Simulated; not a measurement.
# WBr: structure types compared, part 3 of 4

Which of 2 starting structures gives the lowest energy for WBr? Each is relaxed alike.

DFT PBE, scalar-relativistic, plane waves, PAW. The steps go on from the part before.

## Step 4: Full relaxation (candidate A)


File input.yaml:

```yaml
crystal:
  lattice:
    - [4.4341307085, 0.0, 0.0]
    - [-2.2170653542, 3.8400698372, 0.0]
    - [0.0, 0.0, 5.0139640375]
  atoms:
    - { symbol: W, position: [0.0, 0.0, 0.0] }
    - { symbol: W, position: [0.0, 0.0, 0.5] }
    - { symbol: Br, position: [0.3333333333, 0.6666666667, 0.25] }
    - { symbol: Br, position: [0.6666666667, 0.3333333333, 0.75] }
basis:
  ecutwfc: 420
kpoints:
  mp_grid: { grid: [12, 12, 10] }
hamiltonian:
  xc: pbe
scf:
  occupations: { method: gaussian, width: 0.1 }
output:
  forces: true
  stress: true
  eigenvalues: true
relax:
  adjacent_minimum: "off"
  f_tol: 0.01
  max_steps: 80
  cell: { stress_tol: 0.05 }
```

On the command line:

```console
$ dft run input.yaml --threads 1 --pin off --max-ram 2560MiB --backend cpu --events-out ev --progress --plain --runs-dir out
```

Output:

```text
Warning: RAYON_NUM_THREADS=1 ignored (pool sized by the plan → 1); use --threads N
Engine: dft, x86_64-unknown-linux-gnu
Pseudopotentials: kind: paw
Pseudopotential: W, paw, valence charge 14, recommended cutoff 420 eV (normal), W.paw
Pseudopotential: Br, paw, valence charge 7, recommended cutoff 420 eV (normal), Br.paw
Functional definition: PBE
  parameter kappa = 0.804
  parameter beta = 0.06672455060314922
  exchange = pbe_x(kappa = kappa, mu = beta*pi^2/3)
  correlation = pbe_c(beta = beta)
Crystal: 4 atoms, lattice volume = 85.375 Å³
Basis set: ecut = 420 eV, 1655 PW (Γ), exchange–correlation on 60×60×72 points (8 copies of the dense FFT grid, shifted against one another)
Bands: 26, of which v1, the nominal top of the filled ones, is band 21 counted from 1 (20 counted from 0)
Symmetry: 24 space group operations
Space group: P63/mmc (ITA 194), of the structure as read, at distance tolerance 4.4e-5 Å
k-points: 114 of 1440
Non-local potential: W, projectors of the file, l = 0: 3, l = 1: 2, l = 2: 2, l = 3: 1
Non-local potential: Br, projectors of the file, l = 0: 2, l = 1: 2, l = 2: 2
PAW form: soft (Blöchl's): semilocal exchange-correlation on the pseudo side does not see the compensation charge
PAW one-centre angular grid: W, 590 points (default); XC on 64 Gauss nodes
PAW one-centre angular grid: Br, 110 points (default); XC on 64 Gauss nodes
Initial density: superposition of atomic densities (neutral atoms: chi_scale 0, normalization atom), corrected by the library's trained network
Initial wavefunctions: pseudopotential atomic-orbital guess
Functional: x = pbe(κ = 0.804, μ = 0.2195149727645171), c = pbe(β = 0.06672455060314922)
SCF iter   1: F=—  HF=-26329.594780 eV  |F-HF|=—  |Δ(HF+E_count)|=         —  Δρ=6.56e-3  dr2=2.06e-2  ethr=1.77e-3  ⟨swp⟩=6.5  Hψ=13917  notcnv=0
preconditioner: auto → Kerker (q_TF=auto, 2.424 Å⁻¹)  [metal: Δε(μ)=0.005 eV  Ē_g=7.494 eV  σ=0.100 eV  W_gap=0.03  n_scr=20 (ndim 8)  ℏωp=20.5 eV  f_vac=0.005  D(μ)=5.37/eV (n_scr^D=58)]
SCF iter   2: F=—  HF=-26329.594903 eV  |F-HF|=—  |Δ(HF+E_count)|=   1.23e-4  Δρ=3.98e-3  dr2=8.35e-3  ethr=4.90e-5  ⟨swp⟩=2.1  Hψ=4551  notcnv=0
SCF iter   3: F=—  HF=-26329.594924 eV  |F-HF|=—  |Δ(HF+E_count)|=   2.13e-5  Δρ=5.41e-4  dr2=1.41e-4  ethr=1.99e-5  ⟨swp⟩=2.2  Hψ=4281  notcnv=0
SCF iter   4: F=—  HF=-26329.594947 eV  |F-HF|=—  |Δ(HF+E_count)|=   2.28e-5  Δρ=1.99e-4  dr2=3.49e-5  ethr=3.36e-7  ⟨swp⟩=2.4  Hψ=4847  notcnv=0
SCF iter   5: F=—  HF=-26329.594937 eV  |F-HF|=—  |Δ(HF+E_count)|=   9.79e-6  Δρ=5.82e-5  dr2=4.64e-6  ethr=8.30e-8  ⟨swp⟩=2.5  Hψ=4511  notcnv=0
SCF iter   6: F=—  HF=-26329.594941 eV  |F-HF|=—  |Δ(HF+E_count)|=   3.34e-6  Δρ=1.18e-5  dr2=1.15e-7  ethr=1.11e-8  ⟨swp⟩=2.0  Hψ=4312  notcnv=0
SCF iter   7: F=-26329.594941 eV  HF=-26329.594941 eV  |F-HF|=8.45e-9  |Δ(HF+E_count)|=   2.98e-7  Δρ=2.69e-6  dr2=3.99e-9  ethr=2.38e-10  ⟨swp⟩=7.1  Hψ=13212  notcnv=0
SCF 1 converged in 7 iterations: F = -26329.594941 eV  dr2 = 3.99e-9
relax step   1: F+E_penalty+E_count = -26329.59494112 eV  Δ(F+E_penalty+E_count) = +0.000e0 eV  max|allowed force component| = 7.344e-17 eV/Å  Δτ_max = 0.0000 Å  P = -0.940 GPa  Ω = 85.375 Å³  (7 SCF iters, dr2 threshold 1.00e-7 eV, accepted)
Crystal: 4 atoms, lattice volume = 84.617 Å³
Basis set: ecut = 420 eV, 1667 PW (Γ), exchange–correlation on 60×60×72 points (8 copies of the dense FFT grid, shifted against one another)
Initial density: handed on by an earlier stage of this run
Initial wavefunctions: those handed on with the density
iter 1 solved again at ethr=3.40e-5 eV; its pass at ethr=3.10e-3 eV (dr2=1.43e-2 eV) is discarded
SCF iter   1: F=—  HF=-26329.606306 eV  |F-HF|=—  |Δ(HF+E_count)|=         —  Δρ=3.67e-3  dr2=1.52e-2  ethr=3.40e-5  ⟨swp⟩=2.1  Hψ=16282  notcnv=0
preconditioner: auto → Kerker (q_TF=auto, 2.428 Å⁻¹)  [metal: Δε(μ)=0.002 eV  Ē_g=7.580 eV  σ=0.100 eV  W_gap=0.01  n_scr=20 (ndim 8)  ℏωp=20.6 eV  f_vac=0.004  D(μ)=5.19/eV (n_scr^D=58)]
SCF iter   2: F=—  HF=-26329.602952 eV  |F-HF|=—  |Δ(HF+E_count)|=   3.35e-3  Δρ=2.05e-3  dr2=5.64e-3  ethr=3.40e-5  ⟨swp⟩=1.1  Hψ=2978  notcnv=0
SCF iter   3: F=—  HF=-26329.601101 eV  |F-HF|=—  |Δ(HF+E_count)|=   1.85e-3  Δρ=3.06e-4  dr2=9.68e-5  ethr=1.34e-5  ⟨swp⟩=2.4  Hψ=4416  notcnv=0
SCF iter   4: F=—  HF=-26329.601096 eV  |F-HF|=—  |Δ(HF+E_count)|=   4.45e-6  Δρ=7.38e-5  dr2=9.17e-6  ethr=2.31e-7  ⟨swp⟩=2.2  Hψ=4571  notcnv=0
SCF iter   5: F=—  HF=-26329.601097 eV  |F-HF|=—  |Δ(HF+E_count)|=   1.00e-6  Δρ=2.44e-5  dr2=6.44e-7  ethr=2.18e-8  ⟨swp⟩=2.1  Hψ=4318  notcnv=0
SCF iter   6: F=-26329.601098 eV  HF=-26329.601098 eV  |F-HF|=5.50e-8  |Δ(HF+E_count)|=   4.59e-7  Δρ=6.27e-6  dr2=4.44e-8  ethr=9.52e-10  ⟨swp⟩=6.8  Hψ=13164  notcnv=0
SCF 2 converged in 6 iterations: F = -26329.601098 eV  dr2 = 4.44e-8
relax step   2: F+E_penalty+E_count = -26329.60109796 eV  Δ(F+E_penalty+E_count) = -6.157e-3 eV  max|allowed force component| = 5.435e-17 eV/Å  Δτ_max = 0.0000 Å  P = +1.459 GPa  Ω = 84.617 Å³  energy of the carried Pulay correction = +1.755e-4 eV  (6 SCF iters, dr2 threshold 4.00e-7 eV, accepted)
Crystal: 4 atoms, lattice volume = 85.778 Å³
iter 1 solved again at ethr=1.96e-5 eV; its pass at ethr=3.10e-3 eV (dr2=8.23e-3 eV) is discarded
SCF iter   1: F=—  HF=-26329.609351 eV  |F-HF|=—  |Δ(HF+E_count)|=         —  Δρ=1.81e-3  dr2=8.12e-3  ethr=1.96e-5  ⟨swp⟩=2.1  Hψ=14485  notcnv=0
preconditioner: auto → Kerker (q_TF=auto, 2.422 Å⁻¹)  [metal: Δε(μ)=0.002 eV  Ē_g=7.526 eV  σ=0.100 eV  W_gap=0.01  n_scr=20 (ndim 8)  ℏωp=20.4 eV  f_vac=0.005  D(μ)=5.45/eV (n_scr^D=58)]
SCF iter   2: F=—  HF=-26329.608013 eV  |F-HF|=—  |Δ(HF+E_count)|=   1.34e-3  Δρ=1.09e-3  dr2=3.05e-3  ethr=1.93e-5  ⟨swp⟩=1.0  Hψ=2970  notcnv=0
SCF iter   3: F=—  HF=-26329.607154 eV  |F-HF|=—  |Δ(HF+E_count)|=   8.60e-4  Δρ=1.93e-4  dr2=4.53e-5  ethr=7.27e-6  ⟨swp⟩=2.0  Hψ=4082  notcnv=0
SCF iter   4: F=—  HF=-26329.607145 eV  |F-HF|=—  |Δ(HF+E_count)|=   8.33e-6  Δρ=5.11e-5  dr2=3.05e-6  ethr=1.08e-7  ⟨swp⟩=2.3  Hψ=4777  notcnv=0
iter 5 did not close the SCF: its close was put off for the readings that it lacked (scf_convergence_deferred on its scf_iter line)
SCF iter   5: F=-26329.607148 eV  HF=-26329.607147 eV  |F-HF|=3.86e-7  |Δ(HF+E_count)|=   2.20e-6  Δρ=1.58e-5  dr2=3.54e-7  ethr=7.27e-9  ⟨swp⟩=2.0  Hψ=4228  notcnv=0
SCF iter   6: F=-26329.607148 eV  HF=-26329.607148 eV  |F-HF|=2.62e-8  |Δ(HF+E_count)|=   4.48e-7  Δρ=4.45e-6  dr2=2.16e-8  ethr=8.43e-10  ⟨swp⟩=3.7  Hψ=12515  notcnv=0
SCF 3 converged in 6 iterations: F = -26329.607148 eV  dr2 = 2.16e-8
relax step   3: F+E_penalty+E_count = -26329.60714788 eV  Δ(F+E_penalty+E_count) = -6.050e-3 eV  max|allowed force component| = 1.243e-16 eV/Å  Δτ_max = 0.0000 Å  P = -0.124 GPa  Ω = 85.778 Å³  energy of the carried Pulay correction = -3.659e-5 eV  (6 SCF iters, dr2 threshold 4.00e-7 eV, accepted)
Crystal: 4 atoms, lattice volume = 85.645 Å³
iter 1 solved again at ethr=2.25e-7 eV; its pass at ethr=3.10e-3 eV (dr2=9.44e-5 eV) is discarded
SCF iter   1: F=—  HF=-26329.607249 eV  |F-HF|=—  |Δ(HF+E_count)|=         —  Δρ=1.98e-4  dr2=9.00e-5  ethr=2.25e-7  ⟨swp⟩=2.6  Hψ=14138  notcnv=0
preconditioner: auto → Kerker (q_TF=auto, 2.423 Å⁻¹)  [metal: Δε(μ)=0.009 eV  Ē_g=7.513 eV  σ=0.100 eV  W_gap=0.05  n_scr=20 (ndim 8)  ℏωp=20.5 eV  f_vac=0.004  D(μ)=5.39/eV (n_scr^D=58)]
SCF iter   2: F=—  HF=-26329.607227 eV  |F-HF|=—  |Δ(HF+E_count)|=   2.15e-5  Δρ=1.10e-4  dr2=3.03e-5  ethr=2.14e-7  ⟨swp⟩=1.0  Hψ=2967  notcnv=0
SCF iter   3: F=—  HF=-26329.607217 eV  |F-HF|=—  |Δ(HF+E_count)|=   1.02e-5  Δρ=2.14e-5  dr2=8.72e-7  ethr=7.21e-8  ⟨swp⟩=2.0  Hψ=4018  notcnv=0
iter 4 did not close the SCF: its close was put off for the readings that it lacked (scf_convergence_deferred on its scf_iter line)
SCF iter   4: F=-26329.607217 eV  HF=-26329.607217 eV  |F-HF|=1.47e-8  |Δ(HF+E_count)|=   1.66e-7  Δρ=5.49e-6  dr2=3.10e-8  ethr=2.08e-9  ⟨swp⟩=2.0  Hψ=4241  notcnv=0
iter 5 did not close the SCF: its close was put off for the readings that it lacked (scf_convergence_deferred on its scf_iter line)
SCF iter   5: F=-26329.607217 eV  HF=-26329.607217 eV  |F-HF|=2.79e-9  |Δ(HF+E_count)|=   1.98e-8  Δρ=1.57e-6  dr2=3.67e-9  ethr=7.39e-11  ⟨swp⟩=2.1  Hψ=4462  notcnv=0
SCF iter   6: F=-26329.607217 eV  HF=-26329.607217 eV  |F-HF|=1.89e-10  |Δ(HF+E_count)|=   3.67e-9  Δρ=4.31e-7  dr2=2.38e-10  ethr=8.74e-12  ⟨swp⟩=2.1  Hψ=9281  notcnv=0
SCF 4 converged in 6 iterations: F = -26329.607217 eV  dr2 = 2.38e-10
relax step   4: F+E_penalty+E_count = -26329.60721693 eV  Δ(F+E_penalty+E_count) = -6.905e-5 eV  max|allowed force component| = 6.361e-17 eV/Å  Δτ_max = 0.0000 Å  P = +0.003 GPa  Ω = 85.645 Å³  energy of the carried Pulay correction = -1.362e-5 eV  (6 SCF iters, dr2 threshold 8.69e-8 eV, accepted)
Initial wavefunctions: pseudopotential atomic-orbital guess (no wavefunctions were taken with the density)
iter 1 solved again at ethr=6.54e-8 eV; its pass at ethr=3.10e-3 eV (dr2=2.75e-5 eV) is discarded
SCF iter   1: F=—  HF=-26329.607188 eV  |F-HF|=—  |Δ(HF+E_count)|=         —  Δρ=7.48e-5  dr2=1.52e-7  ethr=6.54e-8  ⟨swp⟩=4.1  Hψ=24063  notcnv=0
preconditioner: auto → Kerker (q_TF=auto, 2.423 Å⁻¹)  [metal: Δε(μ)=0.009 eV  Ē_g=7.516 eV  σ=0.100 eV  W_gap=0.05  n_scr=20 (ndim 8)  ℏωp=20.5 eV  f_vac=0.004  D(μ)=5.39/eV (n_scr^D=58)]
SCF iter   2: F=—  HF=-26329.607219 eV  |F-HF|=—  |Δ(HF+E_count)|=   3.15e-5  Δρ=3.80e-5  dr2=3.91e-8  ethr=3.61e-10  ⟨swp⟩=2.2  Hψ=5075  notcnv=0
SCF iter   3: F=—  HF=-26329.607233 eV  |F-HF|=—  |Δ(HF+E_count)|=   1.35e-5  Δρ=7.44e-7  dr2=1.77e-10  ethr=9.32e-11  ⟨swp⟩=2.2  Hψ=4760  notcnv=0
iter 4 did not close the SCF: its close was put off for the readings that it lacked (scf_convergence_deferred on its scf_iter line)
SCF iter   4: F=-26329.607233 eV  HF=-26329.607233 eV  |F-HF|=2.18e-11  |Δ(HF+E_count)|=  6.95e-10  Δρ=1.42e-7  dr2=9.19e-12  ethr=1.00e-12  ⟨swp⟩=2.2  Hψ=4356  notcnv=0
iter 5 did not close the SCF: its close was put off for the readings that it lacked (scf_convergence_deferred on its scf_iter line)
SCF iter   5: F=-26329.607233 eV  HF=-26329.607233 eV  |F-HF|=0.00e0  |Δ(HF+E_count)|=  2.91e-11  Δρ=4.48e-8  dr2=2.13e-12  ethr=1.00e-12  ⟨swp⟩=1.0  Hψ=2964  notcnv=0
iter 6 did not close the SCF: its close was put off for the readings that it lacked (scf_convergence_deferred on its scf_iter line)
SCF iter   6: F=-26329.607233 eV  HF=-26329.607233 eV  |F-HF|=3.64e-12  |Δ(HF+E_count)|=  7.28e-12  Δρ=1.28e-8  dr2=1.90e-13  ethr=1.00e-12  ⟨swp⟩=1.0  Hψ=2964  notcnv=0
iter 7 did not close the SCF: its close was put off for the readings that it lacked (scf_convergence_deferred on its scf_iter line)
SCF iter   7: F=-26329.607233 eV  HF=-26329.607233 eV  |F-HF|=7.28e-12  |Δ(HF+E_count)|=  3.64e-12  Δρ=3.11e-9  dr2=1.83e-14  ethr=1.00e-12  ⟨swp⟩=1.0  Hψ=2964  notcnv=0
SCF iter   8: F=-26329.607233 eV  HF=-26329.607233 eV  |F-HF|=3.64e-12  |Δ(HF+E_count)|=  1.09e-11  Δρ=1.17e-9  dr2=2.16e-15  ethr=1.00e-12  ⟨swp⟩=2.2  Hψ=7490  notcnv=0
SCF 5 converged in 8 iterations: F = -26329.607233 eV  dr2 = 2.16e-15
relax step   5: F+E_penalty+E_count = -26329.60723269 eV  Δ(F+E_penalty+E_count) = -1.575e-5 eV  max|allowed force component| = 6.245e-17 eV/Å  Δτ_max = 0.0000 Å  P = +0.004 GPa  Ω = 85.645 Å³  stress off target by 5.88e-3 GPa  SCF on the basis re-selected at this cell (its energy is not comparable with the rows above)  (8 SCF iters)
basis re-selected at this cell: Δ(F+E_penalty+E_count) = -1.575e-5 eV, ΔP = +0.000 GPa vs the last step (what re-selecting the basis moved, of the pressure what is left beyond the Pulay correction that the steps carried, after the strain that the cell walked since its last selection, with what the two solves' SCF thresholds leave and, on support functions, any second-order correction that the steps lacked; it is no measure of the basis error at this ecutwfc). This SCF's stress stands 5.88e-3 GPa from its target on what of the cell is left free (relax.cell.stress_tol is 5.00e-2 GPa) and its largest allowed force component is 6.25e-17 eV/Å (relax.f_tol is 1.00e-2 eV/Å): within both
SCF converged after 8 iterations
Free energy (F): -26329.607233 eV
Harris-Foulkes:  -26329.607233 eV  (|F-HF|=3.64e-12)
Internal energy: -26329.580273 eV  (E = F + TS)
E sigma→0 (E₀):  -26329.593753 eV
Entropy (-TS):   -0.026960 eV (-6.740 meV/atom)
Fermi energy:    12.999604 eV
--- Per-component energies (eV) ---
  E_band       = -372.860961
  E_kinetic    = 1166.345801
  E_local      = -2591.338494  (includes V_loc(G=0)·N_el)
  E_nonlocal   = 149.971673
  E_hartree    = 928.466809
  E_xc         = -1056.589875
  E_vxc        = -677.359871  (∫ρ·V_xc dr)
  E_paw        = -21621.982276  (= ΣΔE_a)
  E_vpaw       = -277.413565  (= ΣTr[D̂ρ^β])
  E_aug_tail   = -0.000120  (compensation charges beyond the density's cutoff)
  E_ewald      = -3304.453790
  E_smearing   = -0.026960  (= −TS)
  E_closure    = 0.000000  (closes the sum)
  Σ components = -26329.607233   (vs F -26329.607233, Δ=0.00e0)
--- Forces (eV/Å), atoms counted from 1 ---
  atom   1  W      0.00000000    -0.00000000    -0.00000000
  atom   2  W      0.00000000    -0.00000000     0.00000000
  atom   3  Br    -0.00000000    -0.00000000     0.00000000
  atom   4  Br     0.00000000     0.00000000    -0.00000000
  max |Σ_I F_I| component: 9.25e-18 eV/Å
--- Stress (GPa, compression-positive) ---
        0.002387      -0.000000      -0.000000
       -0.000000       0.002387      -0.000000
       -0.000000      -0.000000       0.005881
  P = ⅓ Tr σ = 0.0036 GPa (0.036 kbar)
--- Band table (eV; the first three rows and the last of 114) ---
  k-point 0: bands = ["-61.1338", "-60.9389", "-26.3536", "-25.5219", "-25.5219", "-25.2635", "-25.2635", "-24.2735", "-5.2442", "-4.0957", "5.5401", "5.6799", "5.6799", "7.9836", "7.9836", "8.0251", "9.1364", "9.8595", "9.8595", "12.0427", "12.4973", "12.4973", "14.4332", "15.3844", "15.3844", "16.5852"]
  k-point 1: bands = ["-61.1291", "-60.9437", "-26.3077", "-25.5158", "-25.5158", "-25.2700", "-25.2700", "-24.3305", "-5.2183", "-4.1270", "5.5914", "5.7223", "5.7223", "7.9002", "7.9002", "8.2042", "8.9322", "9.9407", "9.9407", "12.2897", "12.5491", "12.5491", "14.4694", "15.3458", "15.3458", "15.9235"]
  k-point 2: bands = ["-61.1154", "-60.9578", "-26.1733", "-25.4978", "-25.4978", "-25.2888", "-25.2888", "-24.4937", "-5.1430", "-4.2166", "5.7442", "5.8478", "5.8478", "7.6732", "7.6732", "8.3662", "8.8345", "10.1815", "10.1815", "12.6532", "12.6532", "12.8750", "14.5010", "15.1351", "15.1351", "15.2303"]
  k-point 113: bands = ["-61.0370", "-61.0370", "-25.4002", "-25.4002", "-25.3990", "-25.3990", "-25.3696", "-25.3696", "-4.5446", "-4.5446", "5.6215", "5.6215", "6.0607", "6.0607", "7.7991", "7.7991", "12.1808", "12.1808", "12.5291", "12.5291", "12.9821", "12.9821", "13.1840", "13.1840", "14.6137", "14.6137"]
--- Relaxed structure (4 steps of the walk, 4 accepted, 1 SCFs on fresh bases) ---
  F+E_penalty+E_count = -26329.60723269 eV   max|allowed force component| = 6.245e-17 eV/Å   (the final SCF, on the basis selected at the relaxed cell)
  cell:  # Å, volume = 85.6450 Å³
    - [4.468646463799353, -2.9092063863813613e-11, 0.0]
    - [-2.2343232318744817, 3.869961358196285, 0.0]
    - [0.0, 0.0, 4.952441015158298]
  atoms:
    - { symbol: W, position: [1.9534221209860224e-34, 5.06759459378385e-35, -5.121509794068431e-35] }
    - { symbol: W, position: [1.194444988146467e-34, -1.1650243240951969e-34, 0.5] }
    - { symbol: Br, position: [0.33333333333333326, 0.6666666666666666, 0.25] }
    - { symbol: Br, position: [0.6666666666666666, 0.33333333333333337, 0.75] }
```

Wall time 33 s (1 thread of Intel Xeon 6975P-C (Granite Rapids), shared host); peak memory 0.51 GiB.

The steps of the relaxation:

```
step  energy from step 1 (eV/cell)  largest force component (eV/Å)  pressure (GPa)  volume (Å³)
   1                        0.0000                          0.0000           -0.94        85.37
   2                       -0.0062                          0.0000            1.46        84.62
   3                       -0.0122                          0.0000           -0.12        85.78
   4                       -0.0123                          0.0000            0.00        85.64
   5                       -0.0123                          0.0000            0.00        85.64
```

Step 1 is the start. Step 5 repeats the geometry before it on a plane-wave basis chosen anew for that cell, so its energy need not be comparable with the rows above.

|  | before | after | change |
| --- | --- | --- | --- |
| a (Å) | 4.434 | 4.469 | +0.8 % |
| b (Å) | 4.434 | 4.469 | +0.8 % |
| c (Å) | 5.014 | 4.952 | -1.2 % |
| volume (Å³/atom) | 21.34 | 21.41 | +0.3 % |
| shortest distance (Å) | 2.507 | 2.476 | -1.2 % |
| space group (0.01 Å) | P6_3/mmc | P6_3/mmc | same |

Forces and stress were held to the start's 24 operations: a distortion of lower symmetry was not tested.

## Step 5: Candidate B: caesium chloride type (Pm-3m, No. 221)

The structure is cubic, space group Pm-3m (No. 221). The conventional cell has a = 3.606 Å, b = 3.606 Å, c = 3.606 Å, α = 90.00°, β = 90.00°, γ = 90.00°. W (site symmetry m-3m) is surrounded by 8 Br at 3.12 Å. Around Br (site symmetry m-3m) lie 8 W at 3.12 Å.

```
W Br
1.0
     3.60605    0.00000    0.00000
     0.00000    3.60605    0.00000
     0.00000    0.00000    3.60605
W Br
1 1
Direct
  0.00000 0.00000 0.00000
  0.50000 0.50000 0.50000
```

## Step 6: Probe: one point at the start (candidate B)

File input.yaml:

```yaml
crystal:
  lattice:
    - [3.6060519789, 0.0, 0.0]
    - [0.0, 3.6060519789, 0.0]
    - [0.0, 0.0, 3.6060519789]
  atoms:
    - { symbol: W, position: [0.0, 0.0, 0.0] }
    - { symbol: Br, position: [0.5, 0.5, 0.5] }
basis:
  ecutwfc: 420
kpoints:
  mp_grid: { grid: [6, 6, 6] }
hamiltonian:
  xc: pbe
scf:
  occupations: { method: gaussian, width: 0.1 }
  lower_state_search: "off"
output:
  forces: true
  stress: true
  eigenvalues: true
```

On the command line:

```console
$ dft run input.yaml --threads 1 --pin off --max-ram 2560MiB --backend cpu --events-out ev --progress --plain --runs-dir out
```

Output (excerpt; [...] marks lines left out):

```text
[...]
SCF converged after 6 iterations
Free energy (F): -13163.498654 eV
[...]
E sigma→0 (E₀):  -13163.492297 eV
Entropy (-TS):   -0.012713 eV (-6.357 meV/atom)
Fermi energy:    11.243485 eV
[...]
--- Forces (eV/Å), atoms counted from 1 ---
  atom   1  W     -0.00000000     0.00000000     0.00000000
  atom   2  Br     0.00000000     0.00000000    -0.00000000
[...]
--- Stress (GPa, compression-positive) ---
      -20.303036       0.000000       0.000000
        0.000000     -20.303036       0.000000
        0.000000       0.000000     -20.303036
  P = ⅓ Tr σ = -20.3030 GPa (-203.030 kbar)
--- Band table (eV; the first three rows and the last of 20) ---
  k-point 0: bands = ["-63.2630", "-27.4091", "-27.4091", "-27.4091", "-5.9827", "7.3810", "7.3810", "7.3810", "8.8488", "9.2131", "9.2131", "11.8473", "11.8473", "11.8473", "19.2640"]
[...]
```

Run time: 0.59 s. Hardware: 1 thread of Intel Xeon 6975P-C (Granite Rapids), shared host; peak memory 0.32 GiB.

The probe gives pressure -20.3 GPa, largest force 0.00 eV/Å, gap on this mesh none (metal). Stress or forces are large, so a loose relaxation on a coarse mesh comes first.

(Continued in part 4 of 4.)
